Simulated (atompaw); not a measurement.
**A PAW (atompaw) potential for Cm, from input to tests**

Aim: build the potential from the settings below, then test how well it stands in for the atom: scattering, ghost states and the plane-wave cutoff that it needs.

Method: atompaw 4.2.0.5, PBE, scalar-relativistic.

### 1 Settings

Typed settings, in words:

```
element                 : curium (Cm, Z = 96)
type                    : PAW
frozen core             : [Xe] 4f14 5d10
valence charge          : 18
reference configuration : 5f7 6s2 6p6 6d1 7s2 7p0
partial waves           : 6s (bound): rc 2.40 bohr; 7s (bound): rc 1.85 bohr; 6p (bound): rc 2.75 bohr; 7p (bound, empty): rc 3.00 bohr; 6d (bound): rc 3.00 bohr; 6d channel at 2.2 Ry: rc 3.00 bohr; 5f (bound): rc 1.05 bohr; 5f channel at 2 Ry: rc 1.05 bohr
local potential         : vpsmatchnc scheme with l = 4 at 0 Ry, radius 2.20 bohr
core correction         : smooth core density matched at 2.65 bohr
augmentation charge     : gaussian compensation charge, radius 2.55 bohr; PAW radius 3.00 bohr; waves and projectors: custom polynom vanderbiltortho
```

An earlier all-electron run gives the scale for the radii.

All-electron outer shells of the reference configuration (PBE, scalar-relativistic, ld1.x):

| shell | level (eV) | outermost node (bohr) | outermost maximum (bohr) |
| --- | --- | --- | --- |
| 5p | -247.49 | 0.38 | 0.65 |
| 5d | -121.04 | 0.40 | 0.73 |
| 6s | -56.05 | 0.72 | 1.23 |
| 6p | -25.95 | 0.82 | 1.49 |
| 5f | -6.80 | 0.40 | 0.91 |
| 7s | -4.53 | 1.60 | 3.23 |
| 6d | -2.01 | 0.98 | 2.25 |
| 7p | -1.11 | 2.06 | 4.82 |

### 2 Generation

Cm.input reads:

```
Cm 96
GGA-PBE scalarrelativistic loggrid 2001 logderivrange -6 5 276
7 7 6 5 0 0
7 1 0
6 2 1
5 3 7
0 0 0
c
c
c
c
c
v
v
c
c
c
c
v
v
c
c
c
v
c
v
3
3.00 2.55 2.20 2.65
n
n
y
2.2
n
y
2
n
custom polynom vanderbiltortho gaussian
4 0 vpsmatchnc
2.40
1.85
2.75
3.00
3.00
3.00
1.05
1.05
PWSCFOUT
UPFDX 0.0125d0 UPFXMIN -7.d0 UPFZMESH 96.d0
END
```

Started as:

```console
$ atompaw < Cm.input > Cm.log
```

What the program wrote to the file Cm (summary file):

```text
 Completed calculations for Cm (AE)

 Exchange-correlation type: GGA, Perdew-Burke-Ernzerhof

 Radial integration grid is logarithmic 
 r0 =   7.2470609E-05 h =   6.9571785E-03   n =      2001 rmax =   8.0000000E+01

 Scalar relativistic calculation

 AEatom converged in  40 iterations
   nz     =  96.00
   delta  =       1.883321763943E-15

 All Electron Orbital energies:         
  n  l      occupancy      energy
  1  0      2.0000000E+00 -9.4802905E+03
  2  0      2.0000000E+00 -1.8021927E+03
  3  0      2.0000000E+00 -4.6143840E+02
  4  0      2.0000000E+00 -1.2071023E+02
  5  0      2.0000000E+00 -2.7512302E+01
  6  0      2.0000000E+00 -4.1197810E+00
  7  0      2.0000000E+00 -3.3271247E-01
  2  1      6.0000000E+00 -1.4717733E+03
  3  1      6.0000000E+00 -3.7073487E+02
  4  1      6.0000000E+00 -9.1163592E+01
  5  1      6.0000000E+00 -1.8190358E+01
  6  1      6.0000000E+00 -1.9072927E+00
  7  1      0.0000000E+00 -8.1756462E-02
  3  2      1.0000000E+01 -2.9766540E+02
  4  2      1.0000000E+01 -6.3372872E+01
  5  2      1.0000000E+01 -8.8965289E+00
  6  2      1.0000000E+00 -1.4749903E-01
  4  3      1.4000000E+01 -3.4567347E+01
  5  3      7.0000000E+00 -4.9976297E-01

 Total energy
   Total                    :   -62451.32675695233775

 ---
 Completed calculations for Cm (SC)

 Exchange-correlation type: GGA, Perdew-Burke-Ernzerhof

 Radial integration grid is logarithmic 
 r0 =   7.2470609E-05 h =   6.9571785E-03   n =      2001 rmax =   8.0000000E+01

 Scalar relativistic calculation

 SCatom converged in   4 iterations
   nz     =  96.00
   delta  =       7.713101389596E-16

 Valence Electron Orbital energies:         
  n  l      occupancy      energy
   6  0      2.0000000E+00 -4.1197810E+00
   7  0      2.0000000E+00 -3.3271247E-01
   6  1      6.0000000E+00 -1.9072927E+00
   7  1      0.0000000E+00 -8.1756462E-02
   6  2      1.0000000E+00 -1.4749903E-01
   5  3      7.0000000E+00 -4.9976296E-01

 Total energy
   Total                    :   -62451.32675689079042
   Valence                  :    -1181.12206683076374

 PAW parameters: 
       lmax =            3
         rc =    3.0197452301138257     
        irc =         1530
   rc_shape =    2.5553669194343436     
    rc_vloc =    2.2080076912007858     
    rc_core =    2.6642965184916534     
   Vloc: VPS match (norm-conservation) with l= 4;e=   0.0000E+00
   Projector type: polynomial pseudization + Vanderbilt ortho.
   Gaussian compensation charge shape with gausstol =   1.0000E-04

 Number of basis functions     8
 No.   n  nodes  l      Energy         Cp coeff         Occ
  1    6    5    0   -0.4119781E+01  0.3119737E+02  0.2000000E+01
  2    7    6    0   -0.3327125E+00  0.1569022E+03  0.2000000E+01
  3    6    4    1   -0.1907293E+01  0.1127617E+01  0.6000000E+01
  4    7    5    1   -0.8175646E-01  0.4731388E+02  0.0000000E+00
  5    6    3    2   -0.1474990E+00  0.6685050E+01  0.1000000E+01
  6  999    4    2    0.2200000E+01  0.1549403E+01  0.0000000E+00
  7    5    1    3   -0.4997630E+00  0.1759785E+02  0.7000000E+01
  8  999    2    3    0.2000000E+01  0.3095350E+02  0.0000000E+00

 Eigenvalues of overlap operator (in the basis of projectors):
    1        2.51136774E-01
    2        1.07112468E+00
    3        1.68386188E+00
    4        1.84824982E+00
    5        7.71787588E+01
    6        8.54499828E+01
    7        1.63228258E+03
    8        4.44192890E+05

 Orbital leakage outside PAW augmentation regions
   orb  is_core?  %out_of_sphere
   1 0    T           0.00
   2 0    T           0.00
   3 0    T          -0.00
   4 0    T           0.00
   5 0    T           0.00
   6 0    F           0.20
   7 0    F          71.25
   2 1    T           0.00
   3 1    T           0.00
   4 1    T           0.00
   5 1    T           0.00
   6 1    F           2.52
   7 1    F          94.70
   3 2    T          -0.00
   4 2    T           0.00
   5 2    T           0.00
   6 2    F          46.09
   4 3    T           0.00
   5 3    F           1.50

 Summary of PAW energies
   Total valence energy     :  -1181.12211453740088
   Smooth energy            :     76.80296219447114
   One center               :  -1257.92507673187197
   Smooth kinetic           :    106.51791814696395
   Vloc energy              :    -50.00619932949754
   Smooth exch-corr         :    -18.96858201132547
   One-center xc            :  -1001.01714988802689
```

Run time: 32 s. Hardware: 1 thread of Intel Xeon Platinum 8259CL at 2.50GHz, shared host.

All-electron and pseudo partial waves u(r) = r·R(r), from the program's wave files:

```csv
r (bohr),7p AE,7p PS,7s AE,7s PS
0.115,0.0502,-0.0016,0.0803,-0.0935
0.231,-0.0715,-0.0063,-0.1244,-0.1826
0.346,-0.0167,-0.0138,0.0282,-0.2612
0.462,0.0826,-0.0236,0.1704,-0.3264
0.577,0.1083,-0.0348,0.1370,-0.3736
0.692,0.0670,-0.0469,0.0054,-0.4012
0.808,-0.0045,-0.0589,-0.1340,-0.4078
0.923,-0.0753,-0.0697,-0.2305,-0.3934
1.038,-0.1310,-0.0784,-0.2730,-0.3591
1.154,-0.1667,-0.0843,-0.2669,-0.3067
1.269,-0.1822,-0.0865,-0.2242,-0.2401
1.385,-0.1807,-0.0844,-0.1569,-0.1620
1.500,-0.1657,-0.0775,-0.0767,-0.0779
1.615,-0.1409,-0.0658,0.0089,0.0088
1.731,-0.1088,-0.0490,0.0950,0.0950
1.846,-0.0726,-0.0278,0.1761,0.1761
1.962,-0.0337,-0.0023,0.2512,0.2512
2.077,0.0060,0.0264,0.3179,0.3179
2.192,0.0455,0.0578,0.3761,0.3761
2.308,0.0844,0.0910,0.4264,0.4264
2.423,0.1216,0.1247,0.4682,0.4682
2.538,0.1570,0.1582,0.5025,0.5025
2.654,0.1906,0.1909,0.5301,0.5301
2.769,0.2218,0.2218,0.5511,0.5511
2.885,0.2509,0.2509,0.5667,0.5667
3.000,0.2776,0.2776,0.5771,0.5771
```

### 3 Logarithmic derivatives

Taken from the files of the generation run. The phase is arctan(r·u′/u) with u = r·R, unwrapped, with energies in Ry. A pole is an energy at which the radial function vanishes at the test radius. The pseudo phase is shifted by a multiple of π to meet the all-electron one at the reference energy. Levels narrower than the energy grid can be missing from the poles. The last column is the largest difference on the grid between −1 and +1 Ry.

| channel | radius (bohr) | reference (Ry) | poles AE | poles PS | energies with phases within 0.05 rad (Ry) | largest difference near zero (rad) |
| --- | --- | --- | --- | --- | --- | --- |
| s | 3.02 | -0.33 | -4.09, 2.01 | -4.09, 2.00 | below 4.6 | 0.000 |
| p | 3.02 | -0.08 | -1.75, 3.82 | -1.75, 0.06, 3.95 | below 0.0 | 3.133 |
| d | 3.02 | -0.15 | 0.74 | 0.73, 4.89 | below 3.2 | 0.001 |
| f | 3.02 | -0.50 | -0.44, 3.70 | -0.44, 3.70 | the whole range | 0.000 |

Phases (rad) along the scan:

```csv
E (Ry),p AE,p PS,f AE,f PS
-6.00,1.426,1.425,1.441,1.441
-5.52,1.418,1.417,1.436,1.436
-5.04,1.409,1.408,1.430,1.430
-4.56,1.398,1.397,1.424,1.424
-4.08,1.384,1.383,1.416,1.416
-3.60,1.365,1.364,1.408,1.408
-3.12,1.336,1.334,1.397,1.397
-2.64,1.276,1.274,1.384,1.384
-2.16,0.913,0.907,1.367,1.367
-1.68,-1.618,-1.619,1.345,1.345
-1.20,-1.757,-1.758,1.307,1.307
-0.72,-1.834,-1.836,1.179,1.179
-0.24,-1.930,-1.930,-1.781,-1.781
0.24,-2.104,-5.238,-1.904,-1.904
0.72,-2.574,-5.663,-2.050,-2.050
1.20,-3.690,-6.714,-2.411,-2.411
1.68,-4.289,-7.376,-3.504,-3.504
2.16,-4.494,-7.606,-4.282,-4.282
2.64,-4.593,-7.715,-4.522,-4.522
3.12,-4.653,-7.780,-4.632,-4.632
3.60,-4.696,-7.826,-4.700,-4.700
4.08,-4.731,-7.863,-4.754,-4.753
4.56,-4.763,-7.898,-4.805,-4.804
```

### 4 Plane-wave convergence, by spherical Bessel functions

This step uses the generator's waves and projectors in a separate script. Basis: spherical Bessel functions vanishing at 20 bohr, q² up to the cutoff; potential fixed at the reference.

All-electron valence levels (Ry): 6s -4.1198, 7s -0.3327, 6p -1.9073, 7p -0.0818, 6d -0.1475, 5f -0.4998. The lowest levels of each channel (Ry) by cutoff; the last column sums, over occupied levels, occupation times the distance from the level at 400 Ry. A positive value is a state of the box, at any cutoff.

```csv
cutoff (Ry),s #1,s #2,s #3,p #1,p #2,d #1,f #1,Σ f·Δε (mRy)
8,-4.2008,-4.1138,-0.3104,-1.8982,-0.0815,-0.1456,0.0956,4280.9
15,-10.9732,-4.1186,-0.3323,-1.9068,-0.0817,-0.1473,0.0956,4173.3
25,-11.0135,-4.1197,-0.3327,-1.9073,-0.0817,-0.1475,0.0955,4167.2
40,-11.0159,-4.1198,-0.3327,-1.9073,-0.0817,-0.1475,0.0949,4162.9
55,-11.0187,-4.1198,-0.3327,-1.9073,-0.0817,-0.1475,-0.1828,2218.6
80,-11.0188,-4.1198,-0.3327,-1.9073,-0.0817,-0.1475,-0.4703,206.4
110,-11.0188,-4.1198,-0.3327,-1.9073,-0.0817,-0.1475,-0.4964,23.7
160,-11.0188,-4.1198,-0.3327,-1.9073,-0.0817,-0.1475,-0.4990,5.2
230,-11.0188,-4.1198,-0.3327,-1.9073,-0.0817,-0.1475,-0.4996,1.1
260,-11.0188,-4.1198,-0.3327,-1.9073,-0.0817,-0.1475,-0.4997,0.4
350,-11.0188,-4.1198,-0.3327,-1.9073,-0.0817,-0.1475,-0.4997,0.1
400,-11.0188,-4.1198,-0.3327,-1.9073,-0.0817,-0.1475,-0.4998,0.0
```

The sum stays within 10 mRy from 160 Ry and within 1 mRy from 260 Ry. The sum leaves out empty levels, which can need more. Ghost test: ghost state, bound below the all-electron valence or empty levels of the same l: s at -149.9 eV.

### 5 Outcome

```
                                                quantity                                              value
               cutoffs for 10 and 1 mRy, occupied levels                                  160 Ry and 260 Ry
                                            bound ghosts                                    s at -149.92 eV
largest phase difference near zero energy, channels read                                          3.133 rad
         lowest eigenvalue of the overlap (Bessel basis)                                          0.242 (s)
        share of valence orbitals outside the PAW sphere  6s 0 %, 7s 71 %, 6p 3 %, 7p 95 %, 6d 46 %, 5f 2 %
                                                UPF file                                            written
```

A bound ghost (s) makes it unfit for use: electrons would fall into a state below the valence levels of that channel. It counts as very hard, with 160 Ry needed at the looser tolerance. The slowest level is 5f: taken alone it needs 160 Ry to come within 1 mRy, against 18 Ry for 6s. Near zero energy the largest phase difference is 3.13 rad, in the p channel. The pseudo curves have a pole that the atom lacks: p at 0.06 Ry. At positive energy this is a spurious resonance, even with no bound ghost. All of this concerns the isolated atom, not yet a solid.
